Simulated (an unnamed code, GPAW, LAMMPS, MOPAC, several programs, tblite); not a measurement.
**What each method gives for CdTe (honeycomb monolayer)**

CdTe as a honeycomb monolayer, relaxed with r2SCAN in the unnamed code, was computed with several methods. The sheet's in-plane cell has a = 4.694 Å, b = 4.694 Å (γ = 120.0°), and its outermost atoms lie 0.41 Å apart along the normal. Cd is surrounded by 3 Te at 2.74 Å; Te is surrounded by 3 Cd at 2.74 Å. No spin polarisation. The prototype was imposed, so other structures may be more stable.

```yaml
crystal:
  lattice:
    - [4.69362, 0.00000, 0.00000]
    - [-2.34681, 4.06479, 0.00000]
    - [0.00000, 0.00000, 24.60000]
  atoms:
    - { symbol: Cd, position: [0.33333, 0.66667, 0.32508] }
    - { symbol: Te, position: [0.66667, 0.33333, 0.34159] }
```
Periodic in the plane only; c spans the vacuum.

Gaps and times are for a single point on this cell. Times are rough, from shared hosts (Arm Neoverse V2), and each method has its own mesh and cell size. A dagger marks a closed or tiny gap in a crystal that DFT finds insulating: a failure of the method or a wrong SCF state. PM6 (MOPAC): levels, charges or heat of formation failed a check of plausibility, so no values are given. PM6 (MOPAC), PM7 (MOPAC), GFN1-xTB (tblite), GFN2-xTB (tblite) treat a cluster of cells at its zone centre, which samples few k points: where these miss a band edge, the gap comes out too large for that reason alone. Gaps from k meshes are read at a limited set of points (mesh, symmetry points, PBE's band edges), so each method's own least gap may be somewhat smaller. Force fields have no electrons; where one was fitted to this phase, its volume and modulus reflect the fit. xTB and the PM methods were fitted mostly to molecules, and can miss a solid's gap by electronvolts. Minimal bases can be far off for gaps. GLLB-SC's gap includes the derivative discontinuity. d marks a direct gap, i an indirect one (no mark: not told apart), a dash a value that wasn't computed or didn't pass its checks.

```json
{"method": "PM6 (MOPAC)", "kind": "semi-empirical", "gap (eV)": "–", "atoms computed": "8"}
{"method": "PM7 (MOPAC)", "kind": "semi-empirical", "gap (eV)": "5.38", "atoms computed": "8"}
{"method": "CdTeZnSeHgS0.sw (LAMMPS)", "kind": "force field", "gap (eV)": "–", "atoms computed": "2"}
{"method": "CdTe.bop.table (LAMMPS)", "kind": "force field", "gap (eV)": "–", "atoms computed": "2"}
{"method": "CdTeSe.bop.table (LAMMPS)", "kind": "force field", "gap (eV)": "–", "atoms computed": "2"}
{"method": "GFN1-xTB (tblite)", "kind": "tight binding", "gap (eV)": "0.20†", "atoms computed": "8"}
{"method": "GFN2-xTB (tblite)", "kind": "tight binding", "gap (eV)": "1.85", "atoms computed": "8"}
{"method": "light PBE (260 eV and a coarse mesh)", "kind": "light plane-wave", "gap (eV)": "1.16 d", "atoms computed": "2", "processor time": "2.6 s"}
{"method": "PBE/single zeta (GPAW)", "kind": "small basis", "gap (eV)": "1.13 i", "atoms computed": "2"}
{"method": "PBE", "kind": "semilocal", "gap (eV)": "1.20 d", "atoms computed": "2", "processor time": "8.4 s"}
{"method": "r2SCAN", "kind": "semilocal", "gap (eV)": "1.66 d", "atoms computed": "2", "processor time": "23 s"}
{"method": "GLLB-SC (GPAW)", "kind": "model potential", "gap (eV)": "2.09", "atoms computed": "2"}
```

Against r2SCAN (1.66 eV) and with closed or daggered gaps left aside, the nearest gap at the points sampled is that of GFN2-xTB (tblite) (+0.19 eV) and the farthest that of PM7 (MOPAC) (+3.72 eV). r2SCAN is only a yardstick of convenience: semilocal gaps usually lie below measured ones, which GLLB-SC and hybrids aim to mend.

No spin-orbit coupling is included; it can move band edges with weight on the heavy atoms by tenths of an eV.
